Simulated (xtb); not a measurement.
**C3H2BrF (SMILES FC1=CC1Br): GFN0-xTB**

What is the energy change on altering one bond length of C3H2BrF at GFN0-xTB? 

The calculation is run with xtb 6.7.1.

15 further runs of the same task are left out: 15 set aside as unsound or not needed.

**1. The structure to begin with**

C3H2BrF has 7 atoms, charge 0, and is taken as a singlet. SMILES: `FC1=CC1Br`. The shape is that of a GFN2-xTB optimisation.

Bond lengths: F1–C2 1.306 Å, C2–C3 1.301 Å, C2–C4 1.471 Å, C3–C4 1.505 Å, C4–Br5 1.968 Å, C3–H6 1.061 Å, C4–H7 1.081 Å. Some angles: F1–C2–C3 150.2°, F1–C2–C4 144.4°, C3–C2–C4 65.4°, C2–C3–C4 62.7°, C2–C4–C3 51.8°, C2–C4–Br5 120.1°, C3–C4–Br5 119.8°, C2–C3–H6 151.9°, C4–C3–H6 145.2°, C2–C4–H7 123.6°.

**2. Energy and forces at GFN0-xTB**

The input, .CHRG:

```
0
```

The input, .UHF:

```
0
```

The input, coord:

```
$coord
     -3.332418637210     -2.175528303714      1.043582355063  f
     -1.172386087718     -1.043941403027      0.659703390107  c
      1.038007662996     -0.334065784311      1.469640007121  c
      0.346235620554      0.352622894855     -1.202281555009  c
     -0.511662245504      3.872615747196     -2.043871084611  br
      2.421136008132     -0.155902405282      2.910971916896  h
      1.211087678750     -0.515781848455     -2.837745029567  h
$end
```

The run is started by

```console
$ xtb --grad --gfn0 -- coord | tee run.log
```

The log of the run:

```text
* xtb version 6.7.1
[...]
[WARNING] Please study the warnings concerning your input carefully
-1- prog_main_parseArguments: The use of '--gfn0' is discouraged, please use '--gfn 0' next time
########################################################################
[...]
          :  # basis functions                  30          :
[...]
          :  # electrons                        28          :
[...]
 Zeroth order Hamiltonian       ...        0 min,  0.000 sec ( 15.442%)
[...]
         ::                     SUMMARY                     ::
         :::::::::::::::::::::::::::::::::::::::::::::::::::::
         :: total energy             -14.843085829591 Eh    ::
         :: gradient norm              0.023725754148 Eh/a0 ::
         :: HOMO-LUMO gap              4.337886408075 eV    ::
         ::.................................................::
         :: H0 energy                -14.944007831498 Eh    ::
         :: repulsion energy           0.157915357548 Eh    ::
         :: electrostat energy        -0.042748737639 Eh    ::
         :: -> Gsolv                   0.000000000000 Eh    ::
         ::    -> Gsasa                0.000000000000 Eh    ::
         ::    -> Gshift               0.000000000000 Eh    ::
         :: dispersion energy         -0.001699919593 Eh    ::
         :: short-range corr.         -0.012544698408 Eh    ::
         :: add. restraining           0.000000000000 Eh    ::
         :: total charge              -0.000000000000 e     ::
         :::::::::::::::::::::::::::::::::::::::::::::::::::::
[...]
        14        2.0000           -0.4080054             -11.1024 (HOMO)
        15                         -0.2485910              -6.7645 (LUMO)
[...]
     #   Z          covCN         q      C6AA      α(0)
     1   9 f        0.785    -0.218    11.475     3.902
     2   6 c        2.766     0.286    23.410     7.898
     3   6 c        2.902    -0.259    36.927     9.932
     4   6 c        3.793     0.119    20.892     6.588
     5  35 br       0.953    -0.215   186.517    22.035
     6   1 h        0.927     0.194     1.130     1.663
     7   1 h        0.926     0.093     1.848     2.126
[...]
     #   Z sym  total        # sym  WBO       # sym  WBO       # sym  WBO
 ---------------------------------------------------------------------------
     1   9 f    1.231 --     2 c    1.040     3 c    0.126
     2   6 c    3.874 --     3 c    1.806     1 f    1.040     4 c    0.965
     3   6 c    3.951 --     2 c    1.806     6 h    0.966     4 c    0.955
                             1 f    0.126
     4   6 c    3.884 --     2 c    0.965     3 c    0.955     7 h    0.955
                             5 br   0.940
     5  35 br   1.116 --     4 c    0.940
     6   1 h    0.989 --     3 c    0.966
     7   1 h    0.995 --     4 c    0.955
 ---------------------------------------------------------------------------
[...]
          | TOTAL ENERGY              -14.843085829591 Eh   |
          | GRADIENT NORM               0.023725754148 Eh/α |
          | HOMO-LUMO GAP               4.337886408075 eV   |
           -------------------------------------------------
[...]
```

Standard error:

```text
normal termination of xtb
```

Run time: 0.025 s. Hardware: 1 thread of Intel Xeon 6975P-C (Granite Rapids), shared host.

**3. The distorted shape, same level**

The input, coord:

```
$coord angs
    -2.1293750    -1.1983770     0.1709060  F
    -0.9863350    -0.5995670    -0.0322340  C
     0.1833550    -0.2239170     0.3963660  C
    -0.1827150     0.1394630    -1.0175540  C
    -0.6366950     2.0021630    -1.4629040  Br
     1.2812100    -0.0825000     1.5404200  H
     0.2749450    -0.3200770    -1.8830040  H
$end
```

The run is started by

```console
$ xtb coord --gfn 0 --json --grad > run.log 2> xtb.err
```

The log of the run, shortened:

```text
* xtb version 6.7.1
[...]
          :  # basis functions                  30          :
[...]
          :  # electrons                        28          :
[...]
 Zeroth order Hamiltonian       ...        0 min,  0.000 sec ( 14.203%)
[...]
         ::                     SUMMARY                     ::
         :::::::::::::::::::::::::::::::::::::::::::::::::::::
         :: total energy             -14.779829990910 Eh    ::
         :: gradient norm              0.087858339098 Eh/a0 ::
         :: HOMO-LUMO gap              3.361507689716 eV    ::
         ::.................................................::
         :: H0 energy                -14.857753478556 Eh    ::
         :: repulsion energy           0.134583346084 Eh    ::
         :: electrostat energy        -0.042283096237 Eh    ::
         :: -> Gsolv                   0.000000000000 Eh    ::
         ::    -> Gsasa                0.000000000000 Eh    ::
         ::    -> Gshift               0.000000000000 Eh    ::
         :: dispersion energy         -0.001832063792 Eh    ::
         :: short-range corr.         -0.012544698408 Eh    ::
         :: add. restraining           0.000000000000 Eh    ::
         :: total charge              -0.000000000000 e     ::
         :::::::::::::::::::::::::::::::::::::::::::::::::::::
[...]
        14        2.0000           -0.4064346             -11.0596 (HOMO)
        15                         -0.2829014              -7.6981 (LUMO)
[...]
          | TOTAL ENERGY              -14.779829990910 Eh   |
          | GRADIENT NORM               0.087858339098 Eh/α |
          | HOMO-LUMO GAP               3.361507689716 eV   |
           -------------------------------------------------
[...]
```

Standard error:

```text
normal termination of xtb
```

Wall time 0.026 s (1 thread of Intel Xeon 6975P-C (Granite Rapids), shared host).

**4. What came out**

At GFN0-xTB:

| quantity | value |
| --- | --- |
| first shape: total energy | -14.84309 Eh |
| first shape: dipole moment | 2.96 D |
| first shape: HOMO energy | -11.10 eV |
| first shape: LUMO energy | -6.76 eV |
| first shape: HOMO–LUMO gap | 4.34 eV |
| first shape: dispersion energy | -4.46 kJ/mol |
| first shape: largest force on an atom | 0.800 eV/Å |
| first shape: mean polarisability (D4 model) | 54.1 bohr³ |
| distorted shape: total energy | -14.77983 Eh |
| distorted shape: dipole moment | 2.48 D |
| distorted shape: HOMO energy | -11.06 eV |
| distorted shape: LUMO energy | -7.70 eV |
| distorted shape: HOMO–LUMO gap | 3.36 eV |
| distorted shape: dispersion energy | -4.81 kJ/mol |
| distorted shape: largest force on an atom | 3.775 eV/Å |
| distorted shape: mean polarisability (D4 model) | 56.0 bohr³ |
| energy change with the C3–H6 bond stretched from 1.061 to 1.592 Å | 1.721 eV |

What this shows: With the C3–H6 bond stretched from 1.061 to 1.592 Å the energy rises by 1.72 eV (166 kJ/mol). The first shape isn't relaxed at this level, so the change isn't measured from a minimum. The largest force (first shape) is 0.80 eV/Å: the shape isn't a stationary point for this species at this level.
